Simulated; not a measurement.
**LaSe2 (fluorite): a single-point run**

Aim: a sound single-point run of LaSe2 (fluorite). The structure is shown as the input types it.

Method: DFT PBE, scalar-relativistic, plane waves, PAW.

1 further run of the same task is left out (it didn't finish).

### 1 The structure to begin with

It takes space group Fm-3m (No. 225, cubic). Conventional cell: a = 7.143 Å, b = 7.143 Å, c = 7.143 Å, α = 90.00°, β = 90.00°, γ = 90.00°. La (site symmetry m-3m) has 8 Se at 3.09 Å as nearest neighbours. Around Se (site symmetry -43m) lie 4 La at 3.09 Å.

The input asks for a charge of +0.5 e on the cell.

As a file:

```
La Se
1.0
     0.00000    3.57159    3.57159
     3.57159    0.00000    3.57159
     3.57159    3.57159    0.00000
La Se
1 2
Direct
  0.00000 0.00000 0.00000
  0.25000 0.25000 0.25000
  0.75000 0.75000 0.75000
```

### 2 The calculation

File input.yaml:

```yaml
crystal:
  lattice:
    - [0.0, 3.571585214, 3.571585214]
    - [3.571585214, 0.0, 3.571585214]
    - [3.571585214, 3.571585214, 0.0]
  atoms:
    - { symbol: La, position: [0.0, 0.0, 0.0] }
    - { symbol: Se, position: [0.25, 0.25, 0.25] }
    - { symbol: Se, position: [0.75, 0.75, 0.75] }
basis:
  ecutwfc: 420
  ecutrho_ratio: 4
kpoints:
  mp_grid: { grid: [8, 8, 8] }
hamiltonian:
  xc: pbe
scf:
  occupations: { method: gaussian, width: 0.05 }
  max_iter: 75
output:
  forces: true
  stress: true
total_charge: 0.5
```

The run is started by

```console
dft run input.yaml --threads 2 --pin off --max-ram 2662MiB --backend cpu --events-out ev --progress --plain --runs-dir out
```

Q: Will this input give a usable result? If not, why, and what should change?

The program finished normally. That alone doesn't make the input a sound one.

In the input, total_charge is 0.5. With this charge the calculation describes a differently charged system.

Run again and compare: delete total_charge (the default then holds).

Cost: of two timed runs behind this (inputs of 3 atoms), the shorter took 2.2 s of wall time and the longer 2.8 s, on 2 threads of Arm Neoverse V1. Of these: PBE single point, 2.2 s. The hosts were shared with other jobs. The program was a development build.
